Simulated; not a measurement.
# CuPd: the cost of one run

Computed with an electronic-structure code (DFT PBE, scalar-relativistic, plane waves, PAW, unless a step's input says otherwise).

2 further runs of the same task are left out: 2 that didn't finish.

## Step 1: The structure to begin with

Symmetry: Pm-3m, No. 221, cubic system. The conventional cell has a = 2.988 Å, b = 2.988 Å, c = 2.988 Å, α = 90.00°, β = 90.00°, γ = 90.00°. Around Cu (site symmetry m-3m) lie 8 Pd at 2.59 Å. Pd (site symmetry m-3m) has 8 Cu at 2.59 Å as nearest neighbours.

As a file:

```xyz
2
Lattice="2.9880 0.0000 0.0000 0.0000 2.9880 0.0000 0.0000 0.0000 2.9880" Properties=species:S:1:pos:R:3 pbc="T T T"
Cu    0.0000    0.0000    0.0000
Pd    1.4940    1.4940    1.4940
```

This is candidate A: structure reported for this formula (Pm-3m, No. 221).

(A quick probe on a coarse mesh, which set the mesh and smearing, is not shown.)

## Step 3: Coarse relaxation (candidate A)

File input.yaml:

```yaml
crystal:
  lattice:
    - [2.988, 0.0, 0.0]
    - [0.0, 2.988, 0.0]
    - [0.0, 0.0, 2.988]
  atoms:
    - { symbol: Cu, position: [0.0, 0.0, 0.0] }
    - { symbol: Pd, position: [0.5, 0.5, 0.5] }
basis:
  ecutwfc: 420
kpoints:
  mp_grid: { grid: [6, 6, 6] }
hamiltonian:
  xc: pbe
scf:
  occupations: { method: gaussian, width: 0.1 }
  lower_state_search: "off"
output:
  forces: true
  stress: true
  eigenvalues: true
relax:
  adjacent_minimum: "off"
  f_tol: 0.04
  max_steps: 70
  cell: { stress_tol: 0.4 }
```

Run with:

```
> dft run input.yaml --threads 1 --pin off --max-ram 2560MiB --backend cpu --events-out ev --progress --plain --runs-dir out
```

**Question.** How long does this run take on 1 thread of Arm Neoverse V2, shared host, and how much memory does it need?

About 2.7 s, with a peak of 0.29 GiB.
